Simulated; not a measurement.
# BH7N2Si: vertical spin-state energies, by script

Which spin state of BH7N2Si lies lowest at this geometry? Wanted for BH7N2Si: vertical spin-state energies. SMILES: NB[SiH2]N.

Computed with an electronic-structure code, driven from Python. Level of theory: Hartree-Fock/6-31G.

## 1. The system

Bond lengths: N1–B2 1.469 Å, B2–Si3 1.930 Å, Si3–N4 1.712 Å, N1–H5 1.108 Å, N1–H6 1.065 Å, B2–H7 1.204 Å, Si3–H8 1.533 Å, Si3–H9 1.514 Å, N4–H10 1.120 Å, N4–H11 1.021 Å. Angles (14 of 15 angles, heavy atoms first): N1–B2–Si3 118.1°, B2–Si3–N4 112.2°, N1–B2–H7 122.2°, Si3–B2–H7 119.7°, B2–N1–H5 106.4°, B2–N1–H6 109.8°, B2–Si3–H8 108.1°, B2–Si3–H9 108.0°, N4–Si3–H8 108.5°, N4–Si3–H9 112.2°, Si3–N4–H10 105.1°, Si3–N4–H11 110.4°, H5–N1–H6 102.6°, H8–Si3–H9 107.6°.

No structure file is read: the coordinates are typed or built in the script.

## 2. Script

File bh7n2si.py:

```python
"""Gap between spin states of BH7N2Si at one geometry."""

import dft

system = (
    dft.Crystal.molecule()
    .atom("N", [-0.9974, 1.2651, 0.8196])
    .atom("B", [0.3177, 0.9591, 0.2419])
    .atom("Si", [0.8077, -0.8955, 0.0307])
    .atom("N", [-0.2328, -1.7215, -1.0491])
    .atom("H", [-1.5295, 1.8867, 0.0731])
    .atom("H", [-0.8849, 1.9339, 1.6402])
    .atom("H", [1.0937, 1.8215, -0.0785])
    .atom("H", [2.2335, -0.9505, -0.5297])
    .atom("H", [0.8304, -1.5324, 1.4043])
    .atom("H", [-1.2559, -1.6181, -0.6056])
    .atom("H", [-0.317, -1.2052, -1.9264])
)

base = system.calculation()
base = base.basis(gaussian="6-31G").functional("hf")
found = {}
for unpaired in [0, 2]:
    report = base.spin("collinear", total=unpaired).run(threads=1, backend="cpu").report
    s = unpaired / 2
    found[unpaired] = report["free_energy_ev"]
    print(f"2S+1 = {unpaired + 1}: E = {found[unpaired]:.5f} eV, <S^2> = {abs(report['mean_field']['state']['spin_squared']):.3f} (pure state {s * (s + 1):.2f})")
lowest = min(found, key=found.get)
for unpaired, e in found.items():
    print(f"multiplicity {unpaired + 1}: {(e - found[lowest]):.3f} eV above the lowest")
```

## 3. What the engine is handed

The package turns the script's settings into the engine's input (first run):

```yaml
crystal:
  periodic: [false, false, false]
  atoms:
    - { symbol: "N", position_ang: [-0.9974, 1.2651, 0.8196] }
    - { symbol: B, position_ang: [0.3177, 0.9591, 0.2419] }
    - { symbol: Si, position_ang: [0.8077, -0.8955, 0.0307] }
    - { symbol: "N", position_ang: [-0.2328, -1.7215, -1.0491] }
    - { symbol: H, position_ang: [-1.5295, 1.8867, 0.0731] }
    - { symbol: H, position_ang: [-0.8849, 1.9339, 1.6402] }
    - { symbol: H, position_ang: [1.0937, 1.8215, -0.0785] }
    - { symbol: H, position_ang: [2.2335, -0.9505, -0.5297] }
    - { symbol: H, position_ang: [0.8304, -1.5324, 1.4043] }
    - { symbol: H, position_ang: [-1.2559, -1.6181, -0.6056] }
    - { symbol: H, position_ang: [-0.317, -1.2052, -1.9264] }
basis:
  gaussian:
    orbitals: "6-31G"
hamiltonian:
  xc: hf
magnetization:
  spin_polarized: true
  initial_magnetization: 0.0
```

## 4. Launch

Run with:

```
$ python bh7n2si.py
```

Log:

```text
2S+1 = 1: E = -11603.48804 eV, <S^2> = 0.000 (pure state 0.00)
2S+1 = 3: E = -11600.63851 eV, <S^2> = 2.016 (pure state 2.00)
multiplicity 1: 0.000 eV above the lowest
multiplicity 3: 2.850 eV above the lowest
```

Wall time 2.3 s (1 thread of Arm Neoverse V2, shared host); peak memory 0.18 GiB.

## 5. What changed from run to run

The engine's inputs for the other runs:

Run 2, against run 1:

```diff
@@ -22 +22 @@
-  initial_magnetization: 0.0
+  initial_magnetization: 2.0
```

## 6. Run by run

The 2 runs, in the order started:

```csv
run,2S+1,energy from run 1 (eV),<S²>,SCF cycles,CPU time (s)
1,1,0.0000,0.00,11,0.6
2,3,2.8495,2.02,64,1.3
```

## 7. What came out

| quantity | value |
| --- | --- |
| runs compared | 2 |
| lowest | run 1 (2S+1 = 1) |
| next above it by | 2.850 eV |

**Reading.** In order: multiplicity 1 (+0.00 eV) and multiplicity 3 (+2.85 eV), all at the one geometry. Notes:
- The geometry is a force-field or estimated start, not a minimum of this method, and the basis set is short of its limit. All parts are taken at fixed geometry, without zero-point energy.
